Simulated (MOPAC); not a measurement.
# PM6-DH+ run of C2H8BNS (SMILES CCB(N)S)

Aim: the adiabatic ionisation energy of C2H8BNS at PM6-DH+, from 2 runs. 

Program for the calculation: MOPAC 23.2.5.

7 further runs of the same task are left out: 7 set aside as unsound or not needed.

**1. The system as given**

C2H8BNS has 13 atoms, charge 0, and is taken as a singlet. As SMILES, `CCB(N)S`. All atoms were displaced at random from a relaxed shape. The run starts from this shape.

Bond lengths: C1–C2 1.518 Å, C2–B3 1.590 Å, B3–N4 1.400 Å, B3–S5 1.818 Å, C1–H6 1.119 Å, C1–H7 1.087 Å, C1–H8 1.092 Å, C2–H9 1.087 Å, C2–H10 1.105 Å, N4–H11 1.010 Å, N4–H12 0.989 Å, S5–H13 1.341 Å. Some angles: C1–C2–B3 115.9°, C2–B3–N4 121.6°, C2–B3–S5 121.1°, N4–B3–S5 117.3°, C1–C2–H9 109.8°, C1–C2–H10 109.4°, B3–C2–H9 109.5°, B3–C2–H10 107.3°, C2–C1–H6 112.4°, C2–C1–H7 112.3°.

**2. A geometry optimisation at PM6-DH+**

The input, calc.mop:

```
PM6-DH+ GNORM=0.05 CYCLES=300 DISP MULLIK GRADIENTS AUX(PRECISION=6) T=10M THREADS=1
C2H8BNS
CCB(N)S
C     -1.421328 +1    -0.818981 +1     0.096280 +1
C     -0.468066 +1     0.055247 +1    -0.697949 +1
B      0.879317 +1     0.462747 +1     0.041615 +1
N      1.151546 +1     0.047556 +1     1.350149 +1
S      2.124902 +1     1.500577 +1    -0.780128 +1
H     -2.343880 +1    -1.078755 +1    -0.481867 +1
H     -0.966003 +1    -1.758580 +1     0.398022 +1
H     -1.763130 +1    -0.335886 +1     1.013868 +1
H     -0.984051 +1     0.951722 +1    -1.032771 +1
H     -0.186753 +1    -0.462645 +1    -1.632755 +1
H      0.518394 +1    -0.550460 +1     1.862093 +1
H      1.986224 +1     0.260320 +1     1.835254 +1
H      1.464134 +1     1.646525 +1    -1.937794 +1
```

Started as:

```
$ mopac calc.mop
```

calc.out:

```text
MOPAC v23.2.5
PM6-DH+ CALCULATION RESULTS

 *  PM6-DH+    - CORRECT DISPERSION AND HYDROGEN BOND TERMS USING PM6-DH+
 *  THREADS=1  - MULTI-THREADING NOT USED
 *  CYCLES=    - DO A MAXIMUM OF 300 STEPS
 *  GNORM      - EXIT WHEN GRADIENT NORM DROPS BELOW 0.050
 *  AUX        - OUTPUT AUXILIARY INFORMATION
 *  GRADIENTS  - ALL GRADIENTS TO BE PRINTED
 *  DISP       - PRINT DISPERSION AND HYDROGEN BOND ENERGIES
 *  MULLIK     - THE MULLIKEN ANALYSIS TO BE PERFORMED
PM6-DH+ GNORM=0.05 CYCLES=300 DISP MULLIK GRADIENTS AUX(PRECISION=6) T=10M THREADS=1
 C2H8BNS
 CCB(N)S
   ATOM   CHEMICAL          X               Y               Z
  NUMBER   SYMBOL      (ANGSTROMS)     (ANGSTROMS)     (ANGSTROMS)

     1       C         -1.42132800  *  -0.81898100  *   0.09628000  *
     2       C         -0.46806600  *   0.05524700  *  -0.69794900  *
     3       B          0.87931700  *   0.46274700  *   0.04161500  *
     4       N          1.15154600  *   0.04755600  *   1.35014900  *
     5       S          2.12490200  *   1.50057700  *  -0.78012800  *
     6       H         -2.34388000  *  -1.07875500  *  -0.48186700  *
     7       H         -0.96600300  *  -1.75858000  *   0.39802200  *
     8       H         -1.76313000  *  -0.33588600  *   1.01386800  *
     9       H         -0.98405100  *   0.95172200  *  -1.03277100  *
    10       H         -0.18675300  *  -0.46264500  *  -1.63275500  *
    11       H          0.51839400  *  -0.55046000  *   1.86209300  *
    12       H          1.98622400  *   0.26032000  *   1.83525400  *
    13       H          1.46413400  *   1.64652500  *  -1.93779400  *

          CARTESIAN COORDINATES

    NO.       ATOM           X           Y           Z

     1         C         -1.4213     -0.8190      0.0963
     2         C         -0.4681      0.0552     -0.6979
     3         B          0.8793      0.4627      0.0416
     4         N          1.1515      0.0476      1.3501
     5         S          2.1249      1.5006     -0.7801
     6         H         -2.3439     -1.0788     -0.4819
     7         H         -0.9660     -1.7586      0.3980
     8         H         -1.7631     -0.3359      1.0139
     9         H         -0.9841      0.9517     -1.0328
    10         H         -0.1868     -0.4626     -1.6328
    11         H          0.5184     -0.5505      1.8621
    12         H          1.9862      0.2603      1.8353
    13         H          1.4641      1.6465     -1.9378

 "Third-Generation Hydrogen-Bonding Corrections for Semiempirical QM Methods and Force Fields"

           Empirical Formula: C2 H8 N B S  =    13 atoms

      MOLECULAR POINT GROUP   :   Cs

      RHF CALCULATION, NO. OF DOUBLY OCCUPIED LEVELS = 15

          Geometry optimization using EF

          DIAGONAL MATRIX USED AS START HESSIAN

 CYCLE:     1 TIME:   0.008 TIME LEFT: 10.00M  GRAD.:    30.949 HEAT: -55.97342
 CYCLE:     2 TIME:   0.008 TIME LEFT: 10.00M  GRAD.:    28.612 HEAT: -56.42447
 CYCLE:     3 TIME:   0.008 TIME LEFT: 10.00M  GRAD.:    31.592 HEAT: -56.53305
 CYCLE:     4 TIME:   0.008 TIME LEFT: 10.00M  GRAD.:    15.736 HEAT: -56.82009
 CYCLE:     5 TIME:   0.008 TIME LEFT: 10.00M  GRAD.:    12.430 HEAT: -56.92303
 CYCLE:     6 TIME:   0.008 TIME LEFT: 10.00M  GRAD.:    17.880 HEAT: -56.96231
 CYCLE:     7 TIME:   0.016 TIME LEFT: 10.00M  GRAD.:    13.116 HEAT: -57.03714
 CYCLE:     8 TIME:   0.008 TIME LEFT: 10.00M  GRAD.:    15.911 HEAT: -57.04650
 CYCLE:     9 TIME:   0.008 TIME LEFT: 10.00M  GRAD.:     7.035 HEAT: -57.12752
 CYCLE:    10 TIME:   0.000 TIME LEFT: 10.00M  GRAD.:     8.065 HEAT: -57.13025
 CYCLE:    11 TIME:   0.008 TIME LEFT: 10.00M  GRAD.:     4.242 HEAT: -57.15625
 CYCLE:    12 TIME:   0.000 TIME LEFT: 10.00M  GRAD.:     4.386 HEAT: -57.16380
 CYCLE:    13 TIME:   0.023 TIME LEFT: 10.00M  GRAD.:     2.220 HEAT: -57.17340
 CYCLE:    14 TIME:   0.000 TIME LEFT: 10.00M  GRAD.:     2.702 HEAT: -57.18023
 CYCLE:    15 TIME:   0.008 TIME LEFT: 10.00M  GRAD.:     1.676 HEAT: -57.18629
 CYCLE:    16 TIME:   0.008 TIME LEFT: 10.00M  GRAD.:     1.397 HEAT: -57.19064
 CYCLE:    17 TIME:   0.000 TIME LEFT: 10.00M  GRAD.:     1.421 HEAT: -57.19347
 CYCLE:    18 TIME:   0.008 TIME LEFT: 10.00M  GRAD.:     1.148 HEAT: -57.19613
 CYCLE:    19 TIME:   0.000 TIME LEFT: 10.00M  GRAD.:     0.904 HEAT: -57.19838
 CYCLE:    20 TIME:   0.008 TIME LEFT: 10.00M  GRAD.:     0.985 HEAT: -57.20045
 CYCLE:    21 TIME:   0.008 TIME LEFT: 10.00M  GRAD.:     0.992 HEAT: -57.20231
 CYCLE:    22 TIME:   0.008 TIME LEFT: 10.00M  GRAD.:     0.630 HEAT: -57.20320
 CYCLE:    23 TIME:   0.000 TIME LEFT: 10.00M  GRAD.:     0.470 HEAT: -57.20374
 CYCLE:    24 TIME:   0.008 TIME LEFT: 10.00M  GRAD.:     0.465 HEAT: -57.20440
 CYCLE:    25 TIME:   0.008 TIME LEFT: 10.00M  GRAD.:     0.401 HEAT: -57.20492
 CYCLE:    26 TIME:   0.000 TIME LEFT: 10.00M  GRAD.:     0.186 HEAT: -57.20513
 CYCLE:    27 TIME:   0.008 TIME LEFT: 10.00M  GRAD.:     0.137 HEAT: -57.20519
 CYCLE:    28 TIME:   0.000 TIME LEFT: 10.00M  GRAD.:     0.153 HEAT: -57.20523
 CYCLE:    29 TIME:   0.008 TIME LEFT: 10.00M  GRAD.:     0.172 HEAT: -57.20530
 CYCLE:    30 TIME:   0.008 TIME LEFT: 10.00M  GRAD.:     0.154 HEAT: -57.20536
 CYCLE:    31 TIME:   0.000 TIME LEFT: 10.00M  GRAD.:     0.130 HEAT: -57.20542
 CYCLE:    32 TIME:   0.008 TIME LEFT: 10.00M  GRAD.:     0.116 HEAT: -57.20544
 CYCLE:    33 TIME:   0.008 TIME LEFT: 10.00M  GRAD.:     0.127 HEAT: -57.20547
 CYCLE:    34 TIME:   0.000 TIME LEFT: 10.00M  GRAD.:     0.108 HEAT: -57.20549
 CYCLE:    35 TIME:   0.008 TIME LEFT: 10.00M  GRAD.:     0.100 HEAT: -57.20550
 CYCLE:    36 TIME:   0.000 TIME LEFT: 10.00M  GRAD.:     0.057 HEAT: -57.20556
 CYCLE:    37 TIME:   0.008 TIME LEFT: 10.00M  GRAD.:     0.047 HEAT: -57.20556

     GRADIENT =  0.04737 IS LESS THAN CUTOFF =  0.05000

 -------------------------------------------------------------------------------
 PM6-DH+ GNORM=0.05 CYCLES=300 DISP MULLIK GRADIENTS AUX(PRECISION=6) T=10M THREADS=1
 C2H8BNS
 CCB(N)S

     GEOMETRY OPTIMISED USING EIGENVECTOR FOLLOWING (EF).
     SCF FIELD WAS ACHIEVED

                              PM6-DH+ CALCULATION

          FINAL HEAT OF FORMATION =        -57.20556 KCAL/MOL =    -239.34806 KJ/MOL

          TOTAL ENERGY            =     -17655.54900 KCAL/MOL = ELECTRONIC ENERGY + CORE-CORE REPULSION
          ENERGY OF ATOMS         =      17599.11454 KCAL/MOL
                              SUM =        -56.43447 KCAL/MOL
          DISPERSION ENERGY       =         -0.77109 KCAL/MOL
                              SUM =        -57.20556 KCAL/MOL = FINAL HEAT OF FORMATION

          TOTAL ENERGY            =       -765.61707 EV
          ELECTRONIC ENERGY       =      -2897.49678 EV
          CORE-CORE REPULSION     =       2131.87971 EV
          COSMO AREA              =        132.96 SQUARE ANGSTROMS
          COSMO VOLUME            =        123.10 CUBIC ANGSTROMS

          GRADIENT NORM           =          0.04737          =       0.01314 PER ATOM
          IONIZATION POTENTIAL    =          8.899273 EV
          HOMO LUMO ENERGIES (EV) =         -8.899  0.533
          NO. OF FILLED LEVELS    =         15
          MOLECULAR WEIGHT        =         88.9619         POINT GROUP:  Cs

          MOLECULAR DIMENSIONS (Angstroms)

            Atom       Atom       Distance
            H    12    H     6     5.11516
            H    13    H    11     4.53014
            H    10    H     8     1.77692

          SCF CALCULATIONS        =         41

          WALL-CLOCK TIME         =      0.242 SECONDS
          COMPUTATION TIME        =      0.187 SECONDS

       FINAL  POINT  AND  DERIVATIVES

   PARAMETER     ATOM    TYPE            VALUE        GRADIENT
      1          1  C    CARTESIAN X    -1.422284      0.007501  KCAL/ANGSTROM
      2          1  C    CARTESIAN Y    -0.816031     -0.006943  KCAL/ANGSTROM
      3          1  C    CARTESIAN Z     0.084973     -0.003665  KCAL/ANGSTROM
      4          2  C    CARTESIAN X    -0.475407      0.002461  KCAL/ANGSTROM
      5          2  C    CARTESIAN Y     0.052514     -0.006802  KCAL/ANGSTROM
      6          2  C    CARTESIAN Z    -0.720393      0.000638  KCAL/ANGSTROM
      7          3  B    CARTESIAN X     0.848410      0.004805  KCAL/ANGSTROM
      8          3  B    CARTESIAN Y     0.436542      0.000716  KCAL/ANGSTROM
      9          3  B    CARTESIAN Z     0.060514      0.006378  KCAL/ANGSTROM
     10          4  N    CARTESIAN X     1.179889     -0.000056  KCAL/ANGSTROM
     11          4  N    CARTESIAN Y     0.051085     -0.006968  KCAL/ANGSTROM
     12          4  N    CARTESIAN Z     1.361272     -0.001841  KCAL/ANGSTROM
     13          5  S    CARTESIAN X     2.096613      0.015448  KCAL/ANGSTROM
     14          5  S    CARTESIAN Y     1.479499     -0.008305  KCAL/ANGSTROM
     15          5  S    CARTESIAN Z    -0.768099      0.002670  KCAL/ANGSTROM
     16          6  H    CARTESIAN X    -2.323617      0.010109  KCAL/ANGSTROM
     17          6  H    CARTESIAN Y    -1.058750      0.000323  KCAL/ANGSTROM
     18          6  H    CARTESIAN Z    -0.494354     -0.004114  KCAL/ANGSTROM
     19          7  H    CARTESIAN X    -0.964022     -0.003584  KCAL/ANGSTROM
     20          7  H    CARTESIAN Y    -1.770912     -0.001641  KCAL/ANGSTROM
     21          7  H    CARTESIAN Z     0.369301     -0.001462  KCAL/ANGSTROM
     22          8  H    CARTESIAN X    -1.761324     -0.017644  KCAL/ANGSTROM
     23          8  H    CARTESIAN Y    -0.316329      0.004265  KCAL/ANGSTROM
     24          8  H    CARTESIAN Z     1.000409     -0.001271  KCAL/ANGSTROM
     25          9  H    CARTESIAN X    -0.968441      0.006330  KCAL/ANGSTROM
     26          9  H    CARTESIAN Y     0.995248     -0.003656  KCAL/ANGSTROM
     27          9  H    CARTESIAN Z    -1.018200      0.001202  KCAL/ANGSTROM
     28         10  H    CARTESIAN X    -0.172706     -0.006586  KCAL/ANGSTROM
     29         10  H    CARTESIAN Y    -0.459328      0.007042  KCAL/ANGSTROM
     30         10  H    CARTESIAN Z    -1.651483      0.000339  KCAL/ANGSTROM
     31         11  H    CARTESIAN X     0.573532     -0.011238  KCAL/ANGSTROM
     32         11  H    CARTESIAN Y    -0.519372      0.017265  KCAL/ANGSTROM
     33         11  H    CARTESIAN Z     1.911491      0.002075  KCAL/ANGSTROM
     34         12  H    CARTESIAN X     2.028798      0.012129  KCAL/ANGSTROM
     35         12  H    CARTESIAN Y     0.318315     -0.001837  KCAL/ANGSTROM
     36         12  H    CARTESIAN Z     1.813251     -0.003367  KCAL/ANGSTROM
     37         13  H    CARTESIAN X     1.496461     -0.019682  KCAL/ANGSTROM
     38         13  H    CARTESIAN Y     1.674163      0.006536  KCAL/ANGSTROM
     39         13  H    CARTESIAN Z    -1.961052      0.002420  KCAL/ANGSTROM

   ATOM   CHEMICAL          X               Y               Z
  NUMBER   SYMBOL      (ANGSTROMS)     (ANGSTROMS)     (ANGSTROMS)

     1       C         -1.42228438  *  -0.81603109  *   0.08497299  *
     2       C         -0.47540654  *   0.05251436  *  -0.72039286  *
     3       B          0.84841039  *   0.43654237  *   0.06051393  *
     4       N          1.17988943  *   0.05108489  *   1.36127173  *
     5       S          2.09661339  *   1.47949862  *  -0.76809945  *
     6       H         -2.32361735  *  -1.05875048  *  -0.49435415  *
     7       H         -0.96402166  *  -1.77091154  *   0.36930077  *
     8       H         -1.76132424  *  -0.31632856  *   1.00040918  *
     9       H         -0.96844141  *   0.99524797  *  -1.01819957  *
    10       H         -0.17270641  *  -0.45932813  *  -1.65148348  *
    11       H          0.57353172  *  -0.51937227  *   1.91149138  *
    12       H          2.02879780  *   0.31831479  *   1.81325111  *
    13       H          1.49646096  *   1.67416310  *  -1.96105153  *

                             CARTESIAN COORDINATES

   1    C       -1.422284377    -0.816031089     0.084972994
   2    C       -0.475406542     0.052514363    -0.720392861
   3    B        0.848410389     0.436542369     0.060513929
   4    N        1.179889429     0.051084895     1.361271728
   5    S        2.096613389     1.479498623    -0.768099448
   6    H       -2.323617351    -1.058750483    -0.494354151
   7    H       -0.964021659    -1.770911544     0.369300768
   8    H       -1.761324242    -0.316328556     1.000409181
   9    H       -0.968441413     0.995247968    -1.018199570
  10    H       -0.172706412    -0.459328129    -1.651483481
  11    H        0.573531720    -0.519372271     1.911491378
  12    H        2.028797802     0.318314794     1.813251108
  13    H        1.496460963     1.674163096    -1.961051530

           Empirical Formula: C2 H8 N B S  =    13 atoms

      MOLECULAR POINT GROUP   :   Cs

                  EIGENVALUES
 -31.13369 -29.21862 -26.96705 -21.56805 -17.86990 -17.77959 -15.28196 -14.28269
 -13.57087 -12.89346 -12.28112 -11.75300 -11.01045  -9.87226  -8.89927   0.53343
   1.10704   1.16775   2.33842   2.40168   2.53534   2.76710   3.11926   3.70259
   4.17349   4.63541   5.54926   5.70743   5.82862   6.09311   6.54376   6.72486
   6.95410

              NET ATOMIC CHARGES AND DIPOLE CONTRIBUTIONS

  ATOM NO.   TYPE          CHARGE      No. of ELECS.   s-Pop       p-Pop       d-Pop
    1          C          -0.445620        4.4456     1.07741     3.36821
    2          C          -0.306381        4.3064     1.08775     3.21863
    3          B           0.188472        2.8115     0.99936     1.81217
    4          N          -0.444565        5.4446     1.43756     4.00700
    5          S          -0.394206        6.3942     1.91584     4.36816     0.11020
    6          H           0.145720        0.8543     0.85428
    7          H           0.142708        0.8573     0.85729
    8          H           0.142710        0.8573     0.85729
    9          H           0.142379        0.8576     0.85762
   10          H           0.142430        0.8576     0.85757
   11          H           0.241410        0.7586     0.75859
   12          H           0.248321        0.7517     0.75168
   13          H           0.196623        0.8034     0.80338
 DIPOLE           X         Y         Z       TOTAL
 POINT-CHG.    -1.754    -1.293     0.774     2.313
 HYBRID         0.170    -0.137     0.527     0.570
 SUM           -1.585    -1.430     1.301     2.500

          ATOMIC ORBITAL ELECTRON POPULATIONS

     Atom    s        px        py        pz      x^2-y^2     xz        z^2       yz        xy
    1  C   1.07741   1.11253   1.12136   1.13433
    2  C   1.08775   1.04553   1.08983   1.08327
    3  B   0.99936   0.65809   0.50126   0.65281
    4  N   1.43756   1.27028   1.50905   1.22768
    5  S   1.91584   1.46154   1.69899   1.20763   0.00475   0.03996   0.03626   0.01148   0.01775
    6  H   0.85428
    7  H   0.85729
    8  H   0.85729
    9  H   0.85762
   10  H   0.85757
   11  H   0.75859
   12  H   0.75168
   13  H   0.80338

           MULLIKEN POPULATION ANALYSIS

        MULLIKEN POPULATIONS AND CHARGES

      NO.  ATOM   POPULATION      CHARGE
        1    C     4.573319     -0.573319
        2    C     4.408996     -0.408996
        3    B     2.592236      0.407764
        4    N     5.659075     -0.659075
        5    S     6.554770     -0.554770
        6    H     0.813000      0.187000
        7    H     0.816225      0.183775
        8    H     0.816220      0.183780
        9    H     0.820608      0.179392
       10    H     0.820546      0.179454
       11    H     0.699760      0.300240
       12    H     0.691101      0.308899
       13    H     0.734145      0.265855

 *                    *
 * JOB ENDED NORMALLY *
 *                    *

 TOTAL JOB TIME:             0.25 SECONDS

 == MOPAC DONE ==
```

Run time: 0.3 s. Hardware: 1 thread of AMD EPYC 7R43 (Zen 3), shared host.

Step by step:

| step | energy from the first frame kept (eV) | largest force (eV/Å) |
| --- | --- | --- |
| 0 | 0.0000 | 0.6358 |
| 2 | -0.0243 | 0.9032 |
| 4 | -0.0412 | 0.2674 |
| 6 | -0.0461 | 0.2714 |
| 8 | -0.0500 | 0.1559 |
| 10 | -0.0513 | 0.0965 |
| 12 | -0.0520 | 0.0405 |
| 14 | -0.0526 | 0.0316 |
| 16 | -0.0529 | 0.0278 |
| 18 | -0.0531 | 0.0205 |
| 20 | -0.0533 | 0.0234 |
| 22 | -0.0534 | 0.0108 |
| 24 | -0.0534 | 0.0088 |
| 26 | -0.0534 | 0.0028 |
| 28 | -0.0534 | 0.0039 |
| 30 | -0.0534 | 0.0027 |
| 32 | -0.0534 | 0.0026 |
| 34 | -0.0534 | 0.0017 |
| 36 | -0.0534 | 0.0009 |

After the run. Bond lengths: C1–C2 1.516 Å, C2–B3 1.584 Å, B3–N4 1.397 Å, B3–S5 1.825 Å, C1–H6 1.099 Å, C1–H7 1.097 Å, C1–H8 1.097 Å, C2–H9 1.105 Å, C2–H10 1.105 Å, N4–H11 0.998 Å, N4–H12 0.998 Å, S5–H13 1.350 Å. Some angles: C1–C2–B3 113.5°, C2–B3–N4 126.2°, C2–B3–S5 119.1°, N4–B3–S5 114.7°, C1–C2–H9 110.7°, C1–C2–H10 110.7°, B3–C2–H9 107.4°, B3–C2–H10 107.4°, C2–C1–H6 111.0°, C2–C1–H7 112.1°.

**3. The doublet cation: a geometry optimisation at PM6-DH+**

The input, run.mop:

```
PM6-DH+ DISP DOUBLET CHARGE=1 UHF CYCLES=300 GNORM=0.05 THREADS=1 AUX(PRECISION=6)
PM6-DH+ optimise

C -1.422284 1 -0.816031 1 0.084973 1
C -0.475407 1 0.052514 1 -0.720393 1
B 0.848410 1 0.436542 1 0.060514 1
N 1.179889 1 0.051085 1 1.361272 1
S 2.096613 1 1.479499 1 -0.768099 1
H -2.323617 1 -1.058750 1 -0.494354 1
H -0.964022 1 -1.770912 1 0.369301 1
H -1.761324 1 -0.316329 1 1.000409 1
H -0.968441 1 0.995248 1 -1.018200 1
H -0.172706 1 -0.459328 1 -1.651483 1
H 0.573532 1 -0.519372 1 1.911491 1
H 2.028798 1 0.318315 1 1.813251 1
H 1.496461 1 1.674163 1 -1.961052 1
```

Started as:

```
$ mopac run.mop
```

run.out, shortened:

```text
MOPAC v23.2.5
PM6-DH+ CALCULATION RESULTS
[...]
 *  GNORM      - EXIT WHEN GRADIENT NORM DROPS BELOW 0.050
[...]
           Empirical Formula: C2 H8 N B S  =    13 atoms
      MOLECULAR POINT GROUP   :   Cs
[...]
 CYCLE:     1 TIME:   0.016 TIME LEFT:  2.00D  GRAD.:    43.792 HEAT:  141.1064
[...]
 CYCLE:    31 TIME:   0.008 TIME LEFT:  2.00D  GRAD.:     0.049 HEAT:  140.0080
[...]
     SCF FIELD WAS ACHIEVED
[...]
                              SUM =        140.00803 KCAL/MOL = FINAL HEAT OF FORMATION
          TOTAL ENERGY            =       -757.06495 EV
          ELECTRONIC ENERGY       =      -2884.94885 EV
          CORE-CORE REPULSION     =       2127.88390 EV
          COSMO AREA              =        132.83 SQUARE ANGSTROMS
          COSMO VOLUME            =        122.98 CUBIC ANGSTROMS
          GRADIENT NORM           =          0.04940          =       0.01370 PER ATOM
          IONIZATION POTENTIAL    =         14.934892 EV
          ALPHA SOMO LUMO (EV)    =        -15.162 -5.718
          BETA  SOMO LUMO (EV)    =        -14.935 -8.148
          NO. OF ALPHA ELECTRONS  =         15
          NO. OF BETA  ELECTRONS  =         14
          MOLECULAR WEIGHT        =         88.9619         POINT GROUP:  Cs
[...]
              NET ATOMIC CHARGES AND DIPOLE CONTRIBUTIONS
  ATOM NO.   TYPE          CHARGE      No. of ELECS.   s-Pop       p-Pop       d-Pop
    1          C          -0.453782        4.4538     1.07772     3.37606
    2          C          -0.320430        4.3204     1.09306     3.22737
    3          B           0.190161        2.8098     1.01886     1.79098
    4          N          -0.368867        5.3689     1.44213     3.92673
    5          S           0.378055        5.6219     1.88935     3.56802     0.16457
    6          H           0.182244        0.8178     0.81776
    7          H           0.159638        0.8404     0.84036
    8          H           0.159546        0.8405     0.84045
    9          H           0.163932        0.8361     0.83607
   10          H           0.164074        0.8359     0.83593
   11          H           0.282189        0.7178     0.71781
   12          H           0.268278        0.7317     0.73172
[...]
 DIPOLE           X         Y         Z       TOTAL
 POINT-CHG.     2.369     1.529    -0.507     2.865
 HYBRID         0.429     0.026     0.477     0.641
 SUM            2.797     1.555    -0.031     3.200
[...]
 * JOB ENDED NORMALLY *
[...]
```

It took 0.28 s on 1 thread of AMD EPYC 7R43 (Zen 3), shared host.

Steps, from the record of the run:

| step | energy from the first frame kept (eV) | largest force (eV/Å) |
| --- | --- | --- |
| 0 | 0.0000 | 1.2409 |
| 2 | -0.0327 | 0.6755 |
| 4 | -0.0424 | 0.2541 |
| 6 | -0.0452 | 0.1118 |
| 8 | -0.0463 | 0.0549 |
| 10 | -0.0466 | 0.0378 |
| 12 | -0.0469 | 0.0227 |
| 14 | -0.0471 | 0.0265 |
| 16 | -0.0474 | 0.0364 |
| 18 | -0.0476 | 0.0086 |
| 20 | -0.0476 | 0.0079 |
| 22 | -0.0476 | 0.0053 |
| 24 | -0.0476 | 0.0025 |
| 26 | -0.0476 | 0.0014 |
| 28 | -0.0476 | 0.0016 |
| 30 | -0.0476 | 0.0014 |

After the run. Bond lengths: C1–C2 1.514 Å, C2–B3 1.572 Å, B3–N4 1.380 Å, B3–S5 1.866 Å, C1–H6 1.106 Å, C1–H7 1.098 Å, C1–H8 1.098 Å, C2–H9 1.109 Å, C2–H10 1.109 Å, N4–H11 1.015 Å, N4–H12 1.006 Å, S5–H13 1.343 Å. Some angles: C1–C2–B3 111.0°, C2–B3–N4 130.4°, C2–B3–S5 116.8°, N4–B3–S5 112.8°, C1–C2–H9 110.1°, C1–C2–H10 110.2°, B3–C2–H9 109.4°, B3–C2–H10 109.4°, C2–C1–H6 110.6°, C2–C1–H7 113.2°.

[end of part 1 of 2]
